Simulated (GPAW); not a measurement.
CuF in GPAW: the effect of volume over the given one

CuF:

```
Cu F
1.0
     2.47101    0.00000    0.00000
     0.00000    2.47101    0.00000
     0.00000    0.00000    3.41650
Cu F
1 1
Cartesian
  0.0000 0.0000 0.0000
  1.2355 1.2355 1.7083
```

The cell was built by a generator and needn't be a form met in nature.

Alike in all runs:

| Property | Result |
| --- | --- |
| Program | GPAW 26.7.0 |
| Task | phonons |
| Functional | PBEsol |
| Potentials or basis | PAW data sets generated in the run's folder for this functional |
| Cutoff | 680 eV |
| Basis | pw |
| Occupations | fermi-dirac, width 0.05 eV |
| Spin | no spin polarisation |

Each run relaxes the cell or the atoms first.

Task: One run gave: pressure -3.3 GPa; highest phonon frequency 0 cm⁻¹. Which volume over the given one did it use?
A. 1.05
B. 0.8
C. 0.9
D. 1
E. 0.95

Result: D.

```tsv
volume over the given one	k mesh	pressure (GPa)	highest phonon frequency (cm⁻¹)
1	9 × 9 × 7	-3.3	0
0.95	9 × 9 × 7	3.1	108
0.9	9 × 9 × 7	11.8	172
0.85	10 × 10 × 7	23.5	229
0.8	10 × 10 × 7	39.5	286
1.05	9 × 9 × 7	-8.1	0
```

Caveats: the cell is more than 3 GPa from zero pressure, which shifts response properties; with this Cu data set, volumes or pressures lay over 1.5 % or 2 GPa off other programs in two to four cells of ten; the cutoff is short for stress and forces, so pressures can be off by a GPa or more; the run has no spin polarisation; some modes are imaginary (some runs).

Timing: 6 timed runs behind this (PBEsol phonon) needed 1.7 to 2.3 min of wall time each (median 2.1 min), on one thread of Arm Neoverse V1. The hosts were shared with other jobs, which can slow a run.
